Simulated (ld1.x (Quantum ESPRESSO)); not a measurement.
**Titanium: generating and testing an ultrasoft potential**

Aim: build the potential from the settings below, then test how well it stands in for the atom: other configurations, scattering, ghost states and the plane-wave cutoff that it needs.

The numbers are computed with ld1.x (Quantum ESPRESSO) 7.5 (PBE, scalar-relativistic, spin-unpolarised reference atom).

### Step 1. The design

The settings as typed:

```json
{"element": "titanium (Ti, Z = 22)", "type": "ultrasoft", "frozen core": "[Ne]", "valence charge": "12", "reference configuration": "3s2 3p6 3d2 4s0 4p0 (charge +2)", "partial waves": "3s (bound): rcut 1.30, rcutus 1.40 bohr; 4s (bound, empty): rcut 1.30, rcutus 1.40 bohr; 3p (bound): rcut 1.45, rcutus 1.75 bohr; 4p (bound, empty): rcut 1.45, rcutus 1.75 bohr; 3d (bound): rcut 1.60, rcutus 1.85 bohr; 3d channel at -0.45 Ry: rcut 1.60, rcutus 1.85 bohr", "local potential": "all-electron potential smoothed inside 1.55 bohr (lloc = -1)", "core correction": "Bessel-smoothed model core, default radius (core density twice the valence density)", "augmentation charge": "PSQ, inside the norm-conserving radii"}
```

### Step 2. Generation

The input, Ti.in:

```
 &input
   title='Ti', zed=22., rel=1, dft='PBE', iswitch=3,
   config='[Ar] 3d2 4s0 4p0',
   nld=3, rlderiv=2.00, eminld=-8.0, emaxld=5.0, deld=0.04
 /
 &inputp
   pseudotype=3, tm=.true., lloc=-1, rcloc=1.55,
   nlcc=.true., new_core_ps=.true.,
   which_augfun='PSQ', rmatch_augfun_nc=.true.,
   file_pseudopw='Ti.UPF', file_wfcaegen='ae.wfc', file_wfcncgen='nc.wfc', file_beta='beta', file_chi='chi', file_wfcusgen='us.wfc'
 /
6
3S  1  0   2.00   0.00  1.30  1.40  0.0
4S  2  0   0.00   0.00  1.30  1.40  0.0
3P  2  1   6.00   0.00  1.45  1.75  0.0
4P  3  1   0.00   0.00  1.45  1.75  0.0
3D  3  2   2.00   0.00  1.60  1.85  0.0
3D  3  2   0.00  -0.45  1.60  1.85  0.0
 &test
   configts(1)='3s2 3p6 3d2 4s0 4p0'
 /
```

The run is started by

```sh
$ ld1.x < Ti.in > Ti.out
```

What the program wrote to Ti.out (without the banner and most projector matrices):

```text
     Program LD1 v.7.5
     --------------------------- All-electron run ----------------------------

     Ti
     scalar relativistic calculation

     atomic number is 22.00
     dft =PBE   lsd =0 sic =0 latt =0  beta=0.20 tr2=1.0E-14
     Exchange-correlation= PBE
                           (   1   4   3   4   0   0   0)
     mesh =1177 r(mesh) = 100.37945 a.u. xmin = -7.00 dx = 0.01250
     1 Ry =  13.60569312 eV, c = 137.03599908

     n l     nl                  e(Ry)          e(Ha)          e(eV)
     1 0     1S 1( 2.00)      -359.0503      -179.5252     -4885.1288
     2 0     2S 1( 2.00)       -40.6324       -20.3162      -552.8322
     2 1     2P 1( 6.00)       -33.8230       -16.9115      -460.1847
     3 0     3S 1( 2.00)        -5.7733        -2.8866       -78.5497
     3 1     3P 1( 6.00)        -4.0252        -2.0126       -54.7650
     3 2     3D 1( 2.00)        -1.4465        -0.7232       -19.6804
     4 0     4S 1( 0.00)        -1.2419        -0.6209       -16.8964
     4 1     4P 1( 0.00)        -0.9122        -0.4561       -12.4116

     final scf error:  1.1E-15 reached in  22 iterations

     Etot =   -1705.593615 Ry,    -852.796807 Ha,  -23205.783316 eV

     Ekin =    1720.006996 Ry,     860.003498 Ha,   23401.887362 eV
     Encl =   -4031.668502 Ry,   -2015.834251 Ha,  -54853.644409 eV
     Eh   =     689.254434 Ry,     344.627217 Ha,    9377.784313 eV
     Exc  =     -83.186543 Ry,     -41.593272 Ha,   -1131.810582 eV

     normalization and overlap integrals

     s(1S/1S) =  1.000000  <r> =   0.0696  <r2> =    0.0065  r(max) =   0.0455
     s(2S/2S) =  1.000000  <r> =   0.3249  <r2> =    0.1248  r(max) =   0.2682
     s(2P/2P) =  1.000000  <r> =   0.2899  <r2> =    0.1037  r(max) =   0.2196
     s(3S/3S) =  1.000000  <r> =   1.0067  <r2> =    1.1685  r(max) =   0.8685
     s(3P/3P) =  1.000000  <r> =   1.0832  <r2> =    1.3802  r(max) =   0.9016
     s(3D/3D) =  1.000000  <r> =   1.4337  <r2> =    2.6256  r(max) =   0.9719
     s(4S/4S) =  1.000000  <r> =   2.9291  <r2> =    9.6862  r(max) =   2.6090
     s(4P/4P) =  1.000000  <r> =   3.4444  <r2> =   13.4349  r(max) =   3.0312

     ------------------------ End of All-electron run ------------------------

     --------------------- Generating US pseudopotential ---------------------

      Generating local potential from pseudized AE potential:
      Matching radius rcloc =   1.5500

      Local pseudo, rcloc= 1.543 Estimated cut-off energy=     9.88 Ry

      Computing core charge for nlcc:

       r > 0.52 : true rho core
      Core charge pseudized with two Bessel functions
      Integrated core pseudo-charge :   6.26
      Wfc-us  3S rcutus= 1.396  Estimated cut-off energy=    26.54 Ry
      Wfc-us  4S rcutus= 1.396  Estimated cut-off energy=    50.28 Ry
      Wfc-us  3P rcutus= 1.749  Estimated cut-off energy=    27.48 Ry
      Wfc-us  4P rcutus= 1.749  Estimated cut-off energy=    51.71 Ry
      Wfc-us  3D rcutus= 1.839  Estimated cut-off energy=    34.18 Ry
      Wfc-us  3D rcutus= 1.839  Estimated cut-off energy=    47.88 Ry

     Q pseudized with Bessel functions
     Expected ecutrho=     216.6077 due to l1=  0   l2=  2

     ------------------- End of pseudopotential generation -------------------

     [... the all-electron block is printed once more ...]


     Computing logarithmic derivative in   1.99417
     Computing logarithmic derivative in   1.99417
     Computing the partial wave expansion
     R is outside the sphere for l=    0 j= 0.00
     R is outside the sphere for l=    0 j= 0.00
     R is outside the sphere for l=    1 j= 0.00
     R is outside the sphere for l=    1 j= 0.00
     R is outside the sphere for l=    2 j= 0.00
     R is outside the sphere for l=    2 j= 0.00

     ---------------------- Testing the pseudopotential ----------------------

     Ti
     scalar relativistic calculation

     atomic number is 22.00   valence charge is 12.00
     dft =PBE   lsd =0 sic =0 latt =0  beta=0.20 tr2=1.0E-14
     mesh =1177 r(mesh) = 100.37945 xmin = -7.00 dx = 0.01250

     n l     nl             e AE (Ry)        e PS (Ry)    De AE-PS (Ry)
     1 0     3S   1( 2.00)       -5.77330       -5.77330       -0.00000
     2 1     3P   1( 6.00)       -4.02515       -4.02515       -0.00000
     3 2     3D   1( 2.00)       -1.44648       -1.44648        0.00000
     2 0     4S   1( 0.00)       -1.24186       -1.24186       -0.00001
     3 1     4P   1( 0.00)       -0.91224       -0.91223       -0.00001

     eps = 1.1E-15  iter =  4

     Etot =   -1705.593615 Ry,    -852.796807 Ha,  -23205.783316 eV
     Etotps =  -138.643836 Ry,     -69.321918 Ha,   -1886.345490 eV

     Ekin =      32.421919 Ry,      16.210960 Ha,     441.122686 eV
     Encl =    -218.243556 Ry,    -109.121778 Ha,   -2969.354853 eV
     Ehrt =      79.572518 Ry,      39.786259 Ha,    1082.639267 eV
     Ecxc =     -39.040803 Ry,     -19.520401 Ha,    -531.177181 eV
     (Ecc =     -24.069482 Ry,     -12.034741 Ha,    -327.481984 eV)
     Epseu=       6.646085 Ry,       3.323042 Ha,      90.424591 eV

     ---------------------- End of pseudopotential test ----------------------
```

Wall time 1.9 s (1 thread of Neoverse-V1, shared host). This counts the later configuration tests of the new file too.

All-electron and pseudo partial waves u(r) = r·R(r), from the program's wave files:

```
r (bohr)   3d AE   3d PS    4p AE    4p PS
   0.093  0.0278  0.0011  -0.1199   0.0224
   0.185  0.1279  0.0088  -0.1666   0.0849
   0.278  0.2676  0.0289  -0.0992   0.1784
   0.370  0.4085  0.0647   0.0137   0.2856
   0.463  0.5340  0.1184   0.1258   0.3915
   0.555  0.6343  0.1877   0.2117   0.4775
   0.648  0.7109  0.2706   0.2662   0.5324
   0.740  0.7631  0.3598   0.2887   0.5482
   0.833  0.7946  0.4506   0.2840   0.5240
   0.925  0.8086  0.5342   0.2580   0.4655
   1.018  0.8089  0.6063   0.2157   0.3805
   1.110  0.7990  0.6609   0.1630   0.2819
   1.203  0.7814  0.6967   0.1028   0.1786
   1.295  0.7584  0.7126   0.0396   0.0813
   1.388  0.7314  0.7110  -0.0255  -0.0071
   1.480  0.7022  0.6955  -0.0894  -0.0835
   1.573  0.6712  0.6701  -0.1519  -0.1509
   1.665  0.6397  0.6399  -0.2109  -0.2109
   1.758  0.6076  0.6077  -0.2668  -0.2668
   1.850  0.5761  0.5761  -0.3181  -0.3181
   1.943  0.5448  0.5448  -0.3656  -0.3656
   2.035  0.5146  0.5146  -0.4082  -0.4082
   2.128  0.4850  0.4850  -0.4467  -0.4467
   2.220  0.4567  0.4567  -0.4803  -0.4803
   2.313  0.4291  0.4291  -0.5099  -0.5099
   2.405  0.4030  0.4030  -0.5349  -0.5349
```

### Step 3. Testing the new file in other configurations

The input, Ti.test.in:

```
 &input
   title='Ti', zed=22., rel=1, dft='PBE', iswitch=2,
   config='[Ar] 3d2 4s0 4p0'
 /
 &test
   file_pseudo='Ti.UPF', nconf=8,
   configts(1)='3s2 3p6 3d2 4s0 4p0',
   configts(2)='3s2 3p6 3d2 4s2 4p0',
   configts(3)='3s2 3p6 3d2 4s1 4p0',
   configts(4)='3s2 3p6 3d1 4s0 4p0',
   configts(5)='3s2 3p6 3d2 4s1.5 4p0',
   configts(6)='3s2 3p6 3d2 4s0 4p1',
   configts(7)='3s2 3p6 3d3 4s0 4p0',
   configts(8)='3s1 3p6 3d2 4s2 4p0'
 /
```

The run is started by

```sh
$ ld1.x < Ti.test.in > Ti.test.out
```

Ti.test.out, the pseudopotential blocks:

```text
     ---------------------- Testing the pseudopotential ----------------------

     Ti
     scalar relativistic calculation

     atomic number is 22.00   valence charge is 12.00
     dft =PBE   lsd =0 sic =0 latt =0  beta=0.20 tr2=1.0E-14
     mesh =1177 r(mesh) = 100.37945 xmin = -7.00 dx = 0.01250

     n l     nl             e AE (Ry)        e PS (Ry)    De AE-PS (Ry)
     1 0     3S   1( 2.00)       -5.77330       -5.77330       -0.00000
     2 1     3P   1( 6.00)       -4.02515       -4.02515       -0.00000
     3 2     3D   1( 2.00)       -1.44648       -1.44648        0.00000
     2 0     4S   1( 0.00)       -1.24186       -1.24186       -0.00001
     3 1     4P   1( 0.00)       -0.91224       -0.91223       -0.00001

     eps = 1.1E-15  iter =  4

     Etot =   -1705.593615 Ry,    -852.796807 Ha,  -23205.783315 eV
     Etotps =  -138.643836 Ry,     -69.321918 Ha,   -1886.345490 eV

     Ekin =      32.421919 Ry,      16.210960 Ha,     441.122686 eV
     Encl =    -218.243556 Ry,    -109.121778 Ha,   -2969.354853 eV
     Ehrt =      79.572518 Ry,      39.786259 Ha,    1082.639267 eV
     Ecxc =     -39.040803 Ry,     -19.520401 Ha,    -531.177181 eV
     (Ecc =     -24.069482 Ry,     -12.034741 Ha,    -327.481984 eV)
     Epseu=       6.646085 Ry,       3.323042 Ha,      90.424591 eV

     ---------------------- End of pseudopotential test ----------------------

     ---------------------- Testing the pseudopotential ----------------------

     Ti
     [...]
     n l     nl             e AE (Ry)        e PS (Ry)    De AE-PS (Ry)
     1 0     3S   1( 2.00)       -4.60347       -4.60399        0.00052
     2 1     3P   1( 6.00)       -2.85621       -2.85680        0.00059
     3 2     3D   1( 2.00)       -0.31302       -0.31266       -0.00035
     2 0     4S   1( 2.00)       -0.32830       -0.32863        0.00033
     3 1     4P   1( 0.00)       -0.10777       -0.10791        0.00015

     eps = 9.5E-15  iter = 11

     Etot =   -1707.131133 Ry,    -853.565567 Ha,  -23226.702321 eV
     Etotps =  -140.181837 Ry,     -70.090919 Ha,   -1907.271057 eV
     dEtot_ae =      -1.537519 Ry
     dEtot_ps =      -1.538001 Ry,   Delta E=       0.000482 Ry

     [...]
     ---------------------- End of pseudopotential test ----------------------

     ---------------------- Testing the pseudopotential ----------------------

     Ti
     [...]
     n l     nl             e AE (Ry)        e PS (Ry)    De AE-PS (Ry)
     1 0     3S   1( 2.00)       -5.13888       -5.13927        0.00038
     2 1     3P   1( 6.00)       -3.39209       -3.39252        0.00043
     3 2     3D   1( 2.00)       -0.83550       -0.83539       -0.00012
     2 0     4S   1( 1.00)       -0.76075       -0.76097        0.00021
     3 1     4P   1( 0.00)       -0.48549       -0.48564        0.00015

     eps = 1.2E-15  iter = 11

     Etot =   -1706.591160 Ry,    -853.295580 Ha,  -23219.355616 eV
     Etotps =  -139.641532 Ry,     -69.820766 Ha,   -1899.919830 eV
     dEtot_ae =      -0.997546 Ry
     dEtot_ps =      -0.997696 Ry,   Delta E=       0.000150 Ry

     [...]
     ---------------------- End of pseudopotential test ----------------------

     ---------------------- Testing the pseudopotential ----------------------

     Ti
     [...]
     n l     nl             e AE (Ry)        e PS (Ry)    De AE-PS (Ry)
     1 0     3S   1( 2.00)       -6.98557       -6.96840       -0.01717  !
     2 1     3P   1( 6.00)       -5.21266       -5.19681       -0.01584  !
     3 2     3D   1( 1.00)       -2.54976       -2.53256       -0.01720  !
     2 0     4S   1( 0.00)       -1.94362       -1.94498        0.00137
     3 1     4P   1( 0.00)       -1.53584       -1.53619        0.00035

     eps = 4.6E-15  iter = 13

     Etot =   -1703.612957 Ry,    -851.806478 Ha,  -23178.835093 eV
     Etotps =  -136.670590 Ry,     -68.335295 Ha,   -1859.498113 eV
     dEtot_ae =       1.980658 Ry
     dEtot_ps =       1.973246 Ry,   Delta E=       0.007412 Ry

     [...]
     ---------------------- End of pseudopotential test ----------------------

     ---------------------- Testing the pseudopotential ----------------------

     Ti
     [...]
     n l     nl             e AE (Ry)        e PS (Ry)    De AE-PS (Ry)
     1 0     3S   1( 2.00)       -4.85777       -4.85829        0.00052
     2 1     3P   1( 6.00)       -3.11089       -3.11146        0.00057
     3 2     3D   1( 2.00)       -0.56216       -0.56196       -0.00020
     2 0     4S   1( 1.50)       -0.53778       -0.53808        0.00030
     3 1     4P   1( 0.00)       -0.28871       -0.28890        0.00018

     eps = 1.5E-15  iter = 11

     Etot =   -1706.915276 Ry,    -853.457638 Ha,  -23223.765429 eV
     Etotps =  -139.965802 Ry,     -69.982901 Ha,   -1904.331749 eV
     dEtot_ae =      -1.321661 Ry
     dEtot_ps =      -1.321966 Ry,   Delta E=       0.000305 Ry

     [...]
     ---------------------- End of pseudopotential test ----------------------

     ---------------------- Testing the pseudopotential ----------------------

     Ti
     [...]
     n l     nl             e AE (Ry)        e PS (Ry)    De AE-PS (Ry)
     1 0     3S   1( 2.00)       -5.22927       -5.23065        0.00138
     2 1     3P   1( 6.00)       -3.48181       -3.48284        0.00103
     3 2     3D   1( 2.00)       -0.91683       -0.91694        0.00011
     2 0     4S   1( 0.00)       -0.81019       -0.81045        0.00026
     3 1     4P   1( 1.00)       -0.53050       -0.53045       -0.00005

     eps = 3.6E-15  iter =  9

     Etot =   -1706.313609 Ry,    -853.156804 Ha,  -23215.579331 eV
     Etotps =  -139.363774 Ry,     -69.681887 Ha,   -1896.140738 eV
     dEtot_ae =      -0.719994 Ry
     dEtot_ps =      -0.719937 Ry,   Delta E=      -0.000056 Ry

     [...]
     ---------------------- End of pseudopotential test ----------------------

     ---------------------- Testing the pseudopotential ----------------------

     Ti
     [...]
     n l     nl             e AE (Ry)        e PS (Ry)    De AE-PS (Ry)
     1 0     3S   1( 2.00)       -4.81513       -4.81995        0.00481
     2 1     3P   1( 6.00)       -3.08246       -3.08563        0.00317
     3 2     3D   1( 3.00)       -0.58982       -0.59138        0.00157
     2 0     4S   1( 0.00)       -0.66089       -0.65987       -0.00102
     3 1     4P   1( 0.00)       -0.41316       -0.41227       -0.00089

     eps = 8.7E-16  iter = 13

     Etot =   -1706.587642 Ry,    -853.293821 Ha,  -23219.307744 eV
     Etotps =  -139.639621 Ry,     -69.819810 Ha,   -1899.893825 eV
     dEtot_ae =      -0.994027 Ry
     dEtot_ps =      -0.995784 Ry,   Delta E=       0.001757 Ry

     [...]
     ---------------------- End of pseudopotential test ----------------------

     ---------------------- Testing the pseudopotential ----------------------

     Ti
     [...]
     n l     nl             e AE (Ry)        e PS (Ry)    De AE-PS (Ry)
     1 0     3S   1( 1.00)       -5.67846       -5.66471       -0.01374  !
     2 1     3P   1( 6.00)       -3.90641       -3.89149       -0.01492  !
     3 2     3D   1( 2.00)       -1.26067       -1.24397       -0.01670  !
     2 0     4S   1( 2.00)       -0.89174       -0.89101       -0.00073
     3 1     4P   1( 0.00)       -0.57537       -0.57362       -0.00175

     eps = 6.2E-15  iter = 18

     Etot =   -1702.011602 Ry,    -851.005801 Ha,  -23157.047552 eV
     Etotps =  -135.066545 Ry,     -67.533272 Ha,   -1837.673957 eV
     dEtot_ae =       3.582013 Ry
     dEtot_ps =       3.577292 Ry,   Delta E=       0.004721 Ry

     [...]
     ---------------------- End of pseudopotential test ----------------------
```

The tests as a table, with energies relative to 3s2 3p6 3d2 4s0 4p0.

| valence configuration | charge | ΔE all-electron (eV) | error AE − PS (meV) |
| --- | --- | --- | --- |
| 3s2 3p6 3d2 4s2 4p0 | 0 | -20.919 | +6.6 |
| 3s2 3p6 3d2 4s1 4p0 | +1 | -13.572 | +2.0 |
| 3s2 3p6 3d1 4s0 4p0 | +3 | 26.948 | +101 |
| 3s2 3p6 3d2 4s1.5 4p0 | +0.5 | -17.982 | +4.1 |
| 3s2 3p6 3d2 4s0 4p1 | +1 | -9.796 | -0.8 |
| 3s2 3p6 3d3 4s0 4p0 | +1 | -13.524 | +24 |
| 3s1 3p6 3d2 4s2 4p0 | +1 | 48.736 | +64 |

### Step 4. Scattering by logarithmic derivatives

Taken from the files of the generation run. The phase is arctan(r·u′/u) with u = r·R, unwrapped, with energies in Ry. A pole is an energy at which the radial function vanishes at the test radius. The pseudo phase is shifted by a multiple of π to meet the all-electron one at the reference energy. Levels narrower than the energy grid can be missing from the poles. Left out: s, p, where the overlap operator is not positive , so their phases aren't trusted. The last column is the largest difference on the grid between −1 and +1 Ry.

| channel | radius (bohr) | reference (Ry) | poles AE | poles PS | window around the reference with phases within 0.05 rad (Ry) | largest difference near zero (rad) |
| --- | --- | --- | --- | --- | --- | --- |
| d | 1.99 | -1.45 | -0.67 | -0.67 | below 2.8 | 0.000 |

Phases (rad) along the scan:

```
E (Ry)    d AE    d PS
 -8.00   1.378   1.378
 -7.52   1.370   1.370
 -7.04   1.362   1.362
 -6.56   1.352   1.352
 -6.08   1.341   1.341
 -5.60   1.328   1.328
 -5.12   1.312   1.312
 -4.64   1.292   1.292
 -4.16   1.266   1.266
 -3.68   1.230   1.231
 -3.20   1.177   1.177
 -2.72   1.084   1.085
 -2.24   0.872   0.872
 -1.76   0.074   0.074
 -1.28  -1.177  -1.177
 -0.80  -1.523  -1.523
 -0.32  -1.663  -1.663
  0.16  -1.754  -1.754
  0.64  -1.835  -1.835
  1.12  -1.928  -1.927
  1.60  -2.057  -2.054
  2.08  -2.269  -2.260
  2.56  -2.679  -2.648
  3.04  -3.361  -3.299
  3.52  -3.935  -3.880
  4.00  -4.233  -4.193
  4.48  -4.391  -4.360
  4.96  -4.487  -4.461
```

### Step 5. Plane-wave convergence, by spherical Bessel functions

A separate test, outside the generator: the pseudo-atom's Hamiltonian at the reference potential is diagonalised in spherical Bessel functions j_l(qr) that vanish at 20 bohr, with q² up to the cutoff.

No cutoffs are read. The overlap operator is not positive in s, p (lowest eigenvalue -0.548), so the test is not defined there. The ghost test is not conclusive.

### Step 6. Summary of results

| quantity | value |
| --- | --- |
| cutoffs | not determined |
| bound ghosts | not determined |
| largest test error (AE − PS) | +101 meV, for 3s2 3p6 3d1 4s0 4p0 |
| largest phase difference near zero energy, channels read | 0.000 rad |
| lowest eigenvalue of the overlap (Bessel basis) | -0.548 (s) |
| density cutoff estimated by the generator | 217 Ry |

The overlap operator is not positive definite in s, p, so a plane-wave run would break down once the basis is large enough. The worst unpolarised test, 3s2 3p6 3d1 4s0 4p0, is off by 101 meV on 26.9 eV; by total energies transferability rates as poor. No cutoffs are read. Ghosts could not be judged. Near zero energy the phases of the channels with partial waves that could be evaluated agree within 0.001 rad.
